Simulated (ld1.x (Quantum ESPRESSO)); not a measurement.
# A TM potential for At, from input to tests

Task: generate the file, and judge it by its errors in other configurations, its logarithmic derivatives, its ghosts and its cutoff.

Program: ld1.x (Quantum ESPRESSO) 7.5. Reference atom: LDA (PW92), scalar-relativistic, spherical and spin-unpolarised. All values are calculated.

## 1. The atom and the settings

Typed settings, in words:

| Quantity | Value |
| --- | --- |
| element | astatine (At, Z = 85) |
| type | norm-conserving Troullier–Martins (Kleinman–Bylander form) |
| frozen core | [Xe] 4f14 5d10 |
| valence charge | 7 |
| reference configuration | 6s1.75 6p5.25 |
| partial waves | 6p (bound): rc 2.15 bohr; 6s (bound): rc 1.35 bohr |
| local potential | the s channel |
| core correction | a·sin(br)/r model core inside 0.80 bohr |

## 2. Generating the potential

File At.in:

```
 &input
   title='At', zed=85., rel=1, dft='PW', iswitch=3,
   config='[Xe] 4f14 5d10 6s1.75 6p5.25',
   nld=2, rlderiv=2.35, eminld=-3.0, emaxld=5.0, deld=0.02
 /
 &inputp
   pseudotype=2, tm=.true., lloc=0,
   nlcc=.true., rcore=0.80,
   file_pseudopw='At.UPF', file_wfcaegen='ae.wfc', file_wfcncgen='nc.wfc', file_beta='beta', file_chi='chi'
 /
2
6P  2  1   5.25   0.00  2.15  2.15  0.0
6S  1  0   1.75   0.00  1.35  1.35  0.0
 &test
   configts(1)='6s1.75 6p5.25'
 /
```

On the command line:

```console
ld1.x < At.in > At.out
```

The output, At.out (without the banner and most projector matrices):

```text
     Program LD1 v.7.5
     --------------------------- All-electron run ----------------------------

     At
     scalar relativistic calculation

     atomic number is 85.00
     dft =PW   lsd =0 sic =0 latt =0  beta=0.20 tr2=1.0E-14
     Exchange-correlation= PW
                           (   1   4   0   0   0   0   0)
     mesh =1285 r(mesh) = 100.21809 a.u. xmin = -7.00 dx = 0.01250
     1 Ry =  13.60569312 eV, c = 137.03599908

     n l     nl                  e(Ry)          e(Ha)          e(eV)
     1 0     1S 1( 2.00)     -7046.4151     -3523.2076    -95871.3617
     2 0     2S 1( 2.00)     -1277.5568      -638.7784    -17382.0453
     2 1     2P 1( 6.00)     -1086.6297      -543.3149    -14784.3503
     3 0     3S 1( 2.00)      -311.7066      -155.8533     -4240.9842
     3 1     3P 1( 6.00)      -257.5663      -128.7832     -3504.3687
     4 0     4S 1( 2.00)       -73.3800       -36.6900      -998.3854
     4 1     4P 1( 6.00)       -55.6517       -27.8258      -757.1795
     3 2     3D 1(10.00)      -204.8837      -102.4418     -2787.5847
     5 0     5S 1( 2.00)       -13.7557        -6.8778      -187.1556
     5 1     5P 1( 6.00)        -8.6232        -4.3116      -117.3250
     4 2     4D 1(10.00)       -35.9370       -17.9685      -488.9481
     4 3     4F 1(14.00)       -14.3529        -7.1764      -195.2807
     5 2     5D 1(10.00)        -2.9494        -1.4747       -40.1292
     6 0     6S 1( 1.75)        -1.4631        -0.7315       -19.9063
     6 1     6P 1( 5.25)        -0.5148        -0.2574        -7.0040

     final scf error:  5.7E-15 reached in  26 iterations

     Etot =  -45711.672248 Ry,  -22855.836124 Ha, -621938.984741 eV

     Ekin =   52245.461924 Ry,   26122.730962 Ha,  710835.722001 eV
     Encl = -114591.757512 Ry,  -57295.878756 Ha,-1559100.287131 eV
     Eh   =   17433.040716 Ry,    8716.520358 Ha,  237188.602178 eV
     Exc  =    -798.417375 Ry,    -399.208687 Ha,  -10863.021788 eV

     normalization and overlap integrals

     s(1S/1S) =  1.000000  <r> =   0.0153  <r2> =    0.0003  r(max) =   0.0093
     s(2S/2S) =  1.000000  <r> =   0.0643  <r2> =    0.0049  r(max) =   0.0541
     s(2P/2P) =  1.000000  <r> =   0.0588  <r2> =    0.0042  r(max) =   0.0454
     s(3S/3S) =  1.000000  <r> =   0.1660  <r2> =    0.0315  r(max) =   0.1526
     s(3P/3P) =  1.000000  <r> =   0.1686  <r2> =    0.0330  r(max) =   0.1545
     s(4S/4S) =  1.000000  <r> =   0.3634  <r2> =    0.1490  r(max) =   0.3438
     s(4P/4P) =  1.000000  <r> =   0.3887  <r2> =    0.1716  r(max) =   0.3660
     s(3D/3D) =  1.000000  <r> =   0.1529  <r2> =    0.0273  r(max) =   0.1249
     s(5S/5S) =  1.000000  <r> =   0.7878  <r2> =    0.6946  r(max) =   0.7370
     s(5P/5P) =  1.000000  <r> =   0.8946  <r2> =    0.9007  r(max) =   0.8145
     s(4D/4D) =  1.000000  <r> =   0.4066  <r2> =    0.1906  r(max) =   0.3706
     s(4F/4F) =  1.000000  <r> =   0.4178  <r2> =    0.2072  r(max) =   0.3270
     s(5D/5D) =  1.000000  <r> =   1.1227  <r2> =    1.4478  r(max) =   0.9703
     s(6S/6S) =  1.000000  <r> =   1.9423  <r2> =    4.2536  r(max) =   1.7029
     s(6P/6P) =  1.000000  <r> =   2.6144  <r2> =    7.8574  r(max) =   2.1594

     ------------------------ End of All-electron run ------------------------

     --------------------- Generating NC pseudopotential ---------------------

      Generating local pot.: lloc=0, matching radius rcloc =   1.3500

      Computing core charge for nlcc:

       r > 0.80 : true rho core
       r < 0.80 : rho core = a sin(br)/r    a=  43.52  b=   2.74

      Integrated core pseudo-charge :  25.58

      Wfc   6P  rcut= 2.133  Using Troullier-Martins method

     ------------------- End of pseudopotential generation -------------------

     [... the all-electron block is printed once more ...]


     Computing logarithmic derivative in   2.34226
     Computing logarithmic derivative in   2.34226
     Computing the partial wave expansion
       no projector for channel:   0
     R is outside the sphere for l=    1 j= 0.00

     ---------------------- Testing the pseudopotential ----------------------

     At
     scalar relativistic calculation

     atomic number is 85.00   valence charge is  7.00
     dft =PW   lsd =0 sic =0 latt =0  beta=0.20 tr2=1.0E-14
     mesh =1285 r(mesh) = 100.21809 xmin = -7.00 dx = 0.01250

     n l     nl             e AE (Ry)        e PS (Ry)    De AE-PS (Ry)
     1 0     6S   1( 1.75)       -1.46309       -1.46307       -0.00002
     2 1     6P   1( 5.25)       -0.51478       -0.51478        0.00000

     eps = 9.3E-15  iter = 15

     Etot =  -45711.672248 Ry,  -22855.836124 Ha, -621938.984741 eV
     Etotps =   -79.260720 Ry,     -39.630360 Ha,   -1078.397035 eV

     Ekin =       6.467533 Ry,       3.233767 Ha,      87.995274 eV
     Encl =     -42.017866 Ry,     -21.008933 Ha,    -571.682188 eV
     Ehrt =      18.056804 Ry,       9.028402 Ha,     245.675334 eV
     Ecxc =     -62.665855 Ry,     -31.332927 Ha,    -852.612392 eV
     (Ecc =     -56.764411 Ry,     -28.382206 Ha,    -772.319161 eV)
     Epseu=       0.898663 Ry,       0.449332 Ha,      12.226937 eV

     ---------------------- End of pseudopotential test ----------------------
```

Wall time 2 s (1 thread of Neoverse-V1, shared host). This counts the later configuration tests of the new file too.

Partial waves on a coarse radial grid (AE all-electron, PS pseudo):

```csv
r (bohr),6p AE,6p PS
0.108,-0.1438,0.0021
0.215,0.0833,0.0085
0.322,0.2120,0.0194
0.430,0.0330,0.0353
0.538,-0.1910,0.0565
0.645,-0.3181,0.0833
0.752,-0.3315,0.1166
0.860,-0.2587,0.1572
0.968,-0.1358,0.2051
1.075,0.0058,0.2594
1.182,0.1474,0.3196
1.290,0.2787,0.3844
1.398,0.3924,0.4505
1.505,0.4855,0.5136
1.612,0.5594,0.5708
1.720,0.6159,0.6195
1.828,0.6562,0.6570
1.935,0.6824,0.6825
2.042,0.6969,0.6969
2.150,0.7018,0.7018
2.258,0.6987,0.6987
2.365,0.6893,0.6893
2.472,0.6750,0.6750
2.580,0.6567,0.6567
2.688,0.6354,0.6354
2.795,0.6122,0.6122
```

(Continued in part 2 of 2.)
